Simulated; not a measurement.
# TePdSe: one candidate of a structure search

The task: take a trial cell of TePdSe to zero force and stress.

Program: an electronic-structure code. Level of theory: DFT PBE, scalar-relativistic, plane waves, PAW. These are calculated values, not measurements.

### Step 1. The structure to begin with

Symmetry: P4/nmm, No. 129, tetragonal system. The conventional cell has a = 4.160 Å, b = 4.160 Å, c = 9.558 Å, α = 90.00°, β = 90.00°, γ = 90.00°. Te (site symmetry 4mm) has 4 Pd at 2.87 Å in its first shell of neighbours. Around Pd (site symmetry -4m2) lie 4 Te at 2.87 Å and 4 Pd at 2.94 Å. Se (site symmetry -4m2) is surrounded by 4 Se at 2.94 Å.

As a file:

```cif
data_structure
_symmetry_space_group_name_H-M 'P 1'
_symmetry_Int_Tables_number 1
_cell_length_a 4.1597
_cell_length_b 4.1597
_cell_length_c 9.5583
_cell_angle_alpha 90.000
_cell_angle_beta 90.000
_cell_angle_gamma 90.000
_cell_volume 165.39
loop_
_atom_site_label
_atom_site_type_symbol
_atom_site_fract_x
_atom_site_fract_y
_atom_site_fract_z
_atom_site_occupancy
Te1 Te 0.50000 0.00000 0.70697 1
Te2 Te 0.00000 0.50000 0.29303 1
Pd1 Pd 0.00000 0.00000 0.50000 1
Pd2 Pd 0.50000 0.50000 0.50000 1
Se1 Se 0.00000 0.00000 0.00000 1
Se2 Se 0.50000 0.50000 0.00000 1
```

Recipe of the guess: random cell by space group and Wyckoff sites (P4/nmm, No. 129). Its size is a rough estimate.

### Step 2. The guess as it stands, on a coarse mesh

Input file input.yaml:

```yaml
crystal:
  lattice:
    - [4.15967794, 0.0, 0.0]
    - [0.0, 4.15967794, 0.0]
    - [0.0, 0.0, 9.55831601]
  atoms:
    - { symbol: Te, position: [0.5, 0.0, 0.70696989] }
    - { symbol: Te, position: [0.0, 0.5, 0.29303011] }
    - { symbol: Pd, position: [0.0, 0.0, 0.5] }
    - { symbol: Pd, position: [0.5, 0.5, 0.5] }
    - { symbol: Se, position: [0.0, 0.0, 0.0] }
    - { symbol: Se, position: [0.5, 0.5, 0.0] }
basis:
  ecutwfc: 420
kpoints:
  mp_grid: { grid: [4, 4, 2] }
hamiltonian:
  xc: pbe
scf:
  occupations: { method: gaussian, width: 0.1 }
  lower_state_search: "off"
output:
  forces: true
  stress: true
  eigenvalues: true
```

Command:

```
> dft run input.yaml --threads 1 --pin off --max-ram 2560MiB --backend cpu --events-out ev --progress --plain --runs-dir out
```

What it wrote, shortened:

```text
[...]
SCF converged after 6 iterations
Free energy (F): -38843.466980 eV
[...]
E sigma→0 (E₀):  -38843.457877 eV
Entropy (-TS):   -0.018207 eV (-3.034 meV/atom)
Fermi energy:    8.940840 eV
[...]
--- Forces (eV/Å), atoms counted from 1 ---
  atom   1  Te     0.00000000     0.00000000    -1.81191136
  atom   2  Te    -0.00000000     0.00000000     1.81191136
  atom   3  Pd    -0.00000000     0.00000000     0.00000000
  atom   4  Pd     0.00000000     0.00000000    -0.00000000
  atom   5  Se     0.00000000     0.00000000    -0.00000000
  atom   6  Se    -0.00000000     0.00000000     0.00000000
[...]
--- Stress (GPa, compression-positive) ---
       -8.028416      -0.000000       0.000000
       -0.000000      -8.028416      -0.000000
        0.000000      -0.000000      -8.493281
  P = ⅓ Tr σ = -8.1834 GPa (-81.834 kbar)
--- Band table (eV; the first three rows and the last of 12) ---
[...]
```

It took 7.3 s on 1 thread of Arm Neoverse V1, shared host; peak memory 0.44 GiB.

From the probe: pressure -8.2 GPa, largest force 1.81 eV/Å, gap on this mesh none (metal). A cheap, loose relaxation comes first.

### Step 3. Spin check on a coarse mesh

Edit input.yaml of step 2 so:

```diff
@@ -8,4 +8,4 @@
     - { symbol: Te, position: [0.0, 0.5, 0.29303011] }
-    - { symbol: Pd, position: [0.0, 0.0, 0.5] }
-    - { symbol: Pd, position: [0.5, 0.5, 0.5] }
+    - { symbol: Pd, position: [0.0, 0.0, 0.5], spin: 1.0 }
+    - { symbol: Pd, position: [0.5, 0.5, 0.5], spin: 1.0 }
     - { symbol: Se, position: [0.0, 0.0, 0.0] }
@@ -25 +25,4 @@
   eigenvalues: true
+  populations: true
+magnetization:
+  spin_polarized: true
```

Command:

```
> dft run input.yaml --threads 1 --pin off --max-ram 2560MiB --backend cpu --events-out ev --progress --plain --runs-dir out
```

What it wrote, shortened:

```text
[...]
SCF converged after 17 iterations
Magnetization: 0.0000 μB (50.0000 up, 50.0000 down)
Absolute magnetization: 0.0000 μB (∫|ρ↑−ρ↓|, with the PAW one-centre terms)
Spin contamination: 0.0000 ħ² per cell (⟨S²⟩ above its minimum at these occupations)
[...]
        0.000000      -0.000000      -8.493268
  P = ⅓ Tr σ = -8.1834 GPa (-81.834 kbar)
--- Band table (eV; the first three rows and the last of 24) ---
[...]
--- Löwdin populations: 6 sites ---
  site symbol       q [e]    m [muB]
     0     Te     16.2657     0.0000
     1     Te     16.2657     0.0000
     2     Pd     17.2972     0.0000
     3     Pd     17.2972     0.0000
     4     Se     16.0996    -0.0000
     5     Se     16.0996    -0.0000
  spilling = 0.006750 (of n_electrons = 100.000000)
```

It took 35 s on 1 thread of Arm Neoverse V1, shared host; peak memory 0.55 GiB.

Per atom:

```tsv
atom	Löwdin electrons
Te1	16.27
Te2	16.27
Pd3	17.30
Pd4	17.30
Se5	16.10
Se6	16.10
```

The Löwdin counts miss 0.67 of the 100 electrons, which the atomic orbitals do not span, so they are no charges.

The same cell is solved with trial moments on Pd. The largest site moment that stays is 0.00 μB and the cell's total 0.00 μB. The workflow keeps spin only above 0.25 μB on a site, so the next run goes without spin.

(Continued in part 2 of 4.)
